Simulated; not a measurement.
**Sr2ZnReO6: one candidate structure**

Aim: relax Sr2ZnReO6 from this start, K2NaCrF6 type (Fm-3m, No. 225), and see where it ends.

Computed with an electronic-structure code (DFT PBE, scalar-relativistic, plane waves, PAW, unless a step's input says otherwise).

1 further run of the same task is left out (it didn't finish). Runs told in other sessions of the task aren't counted.

### 1 The structure to begin with

Symmetry: Fm-3m, No. 225, cubic system. Conventional cell: a = 7.881 Å, b = 7.881 Å, c = 7.881 Å, α = 90.00°, β = 90.00°, γ = 90.00°. Sr (site symmetry -43m) has 12 O at 2.79 Å in its first shell of neighbours. Around Zn (site symmetry m-3m) lie 6 O at 2.13 Å. Re (site symmetry m-3m) has 6 O at 1.81 Å in its first shell of neighbours. Around O (site symmetry 4mm) lie 1 Re at 1.81 Å and 1 Zn at 2.13 Å.

Structure file:

```cif
data_structure
_symmetry_space_group_name_H-M 'P 1'
_symmetry_Int_Tables_number 1
_cell_length_a 5.5725
_cell_length_b 5.5725
_cell_length_c 5.5725
_cell_angle_alpha 60.000
_cell_angle_beta 60.000
_cell_angle_gamma 60.000
_cell_volume 122.36
loop_
_atom_site_label
_atom_site_type_symbol
_atom_site_fract_x
_atom_site_fract_y
_atom_site_fract_z
_atom_site_occupancy
Sr1 Sr 0.25000 0.25000 0.25000 1
Sr2 Sr 0.75000 0.75000 0.75000 1
Zn1 Zn 0.50000 0.50000 0.50000 1
Re1 Re 0.00000 0.00000 0.00000 1
O1 O 0.77070 0.22930 0.22930 1
O2 O 0.22930 0.77070 0.22930 1
O3 O 0.22930 0.77070 0.77070 1
O4 O 0.77070 0.22930 0.77070 1
O5 O 0.22930 0.22930 0.77070 1
O6 O 0.77070 0.77070 0.22930 1
```

This is candidate A: K2NaCrF6 type (Fm-3m, No. 225).

### 2 A first look at the start (candidate A)

Input file input.yaml:

```yaml
crystal:
  lattice:
    - [0.0, 3.9403715045, 3.9403715045]
    - [3.9403715045, 0.0, 3.9403715045]
    - [3.9403715045, 3.9403715045, 0.0]
  atoms:
    - { symbol: Sr, position: [0.25, 0.25, 0.25] }
    - { symbol: Sr, position: [0.75, 0.75, 0.75] }
    - { symbol: Zn, position: [0.5, 0.5, 0.5] }
    - { symbol: Re, position: [0.0, 0.0, 0.0], spin: 1.0 }
    - { symbol: O, position: [0.7707, 0.2293, 0.2293] }
    - { symbol: O, position: [0.2293, 0.7707, 0.2293] }
    - { symbol: O, position: [0.2293, 0.7707, 0.7707] }
    - { symbol: O, position: [0.7707, 0.2293, 0.7707] }
    - { symbol: O, position: [0.2293, 0.2293, 0.7707] }
    - { symbol: O, position: [0.7707, 0.7707, 0.2293] }
basis:
  ecutwfc: 420
kpoints:
  mp_grid: { grid: [4, 4, 4] }
hamiltonian:
  xc: pbe
scf:
  occupations: { method: gaussian, width: 0.1 }
  lower_state_search: "off"
output:
  forces: true
  stress: true
  eigenvalues: true
  populations: true
magnetization:
  spin_polarized: true
```

On the command line:

```console
$ dft run input.yaml --threads 1 --pin off --max-ram 2560MiB --backend cpu --events-out ev --progress --plain --runs-dir out
```

Log, cut to the lines that bear on the results:

```text
Warning: RAYON_NUM_THREADS=1 ignored (pool sized by the plan → 1); use --threads N
[...]
Pseudopotentials: kind: paw
Pseudopotential: Sr, paw, valence charge 10, recommended cutoff 420 eV (normal), Sr.paw
Pseudopotential: Zn, paw, valence charge 12, recommended cutoff 420 eV (normal), Zn.paw
Pseudopotential: Re, paw, valence charge 15, recommended cutoff 420 eV (normal), Re.paw
Pseudopotential: O, paw, valence charge 6, recommended cutoff 420 eV (normal), O.paw
Functional definition: PBE
[...]
Crystal: 10 atoms, lattice volume = 122.361 Å³
Basis set: ecut = 420 eV, 2421 PW (Γ), exchange–correlation on 80×80×80 points (8 copies of the dense FFT grid, shifted against one another)
[...]
  atom   7  O     -5.01105414     0.00000000    -0.00000000
  atom   8  O     -0.00000000    -5.01105414    -0.00000000
[...]
--- Stress (GPa, compression-positive) ---
       20.964630      -0.000000       0.000000
       -0.000000      20.964630      -0.000000
       -0.000000      -0.000000      20.964630
  P = ⅓ Tr σ = 20.9646 GPa (209.646 kbar)
--- Band table (eV; the first three rows and the last of 16) ---
[...]
--- Löwdin populations: 10 sites ---
  site symbol       q [e]    m [muB]
     0     Sr      8.3279     0.0295
     1     Sr      8.3279     0.0295
     2     Zn     10.5353     0.0025
     3     Re     13.2368     0.5583
     4      O      6.9545     0.0315
     5      O      6.9545     0.0315
     6      O      6.9545     0.0315
     7      O      6.9545     0.0315
     8      O      6.9545     0.0315
     9      O      6.9545     0.0315
  spilling = 0.010181 (of n_electrons = 83.000000)
```

It took 13 s on 1 thread of Arm Neoverse V1, shared host; peak memory 0.45 GiB.

By site:

```csv
atom,moment in the atom's sphere (μB),Löwdin electrons
Sr1,0.01,8.33
Sr2,0.01,8.33
Zn3,0.01,10.54
Re4,0.31,13.24
O5,0.02,6.95
O6,0.02,6.95
O7,0.02,6.95
O8,0.02,6.95
O9,0.02,6.95
O10,0.02,6.95
```

The Löwdin counts miss 0.84 of the 83 electrons, which the atomic orbitals do not span, so they are no charges.

From the probe: pressure 21.0 GPa, largest force 5.01 eV/Å, gap on this mesh none (metal). Stress or forces are large, so a loose relaxation on a coarse mesh comes first.

[end of part 1 of 3]
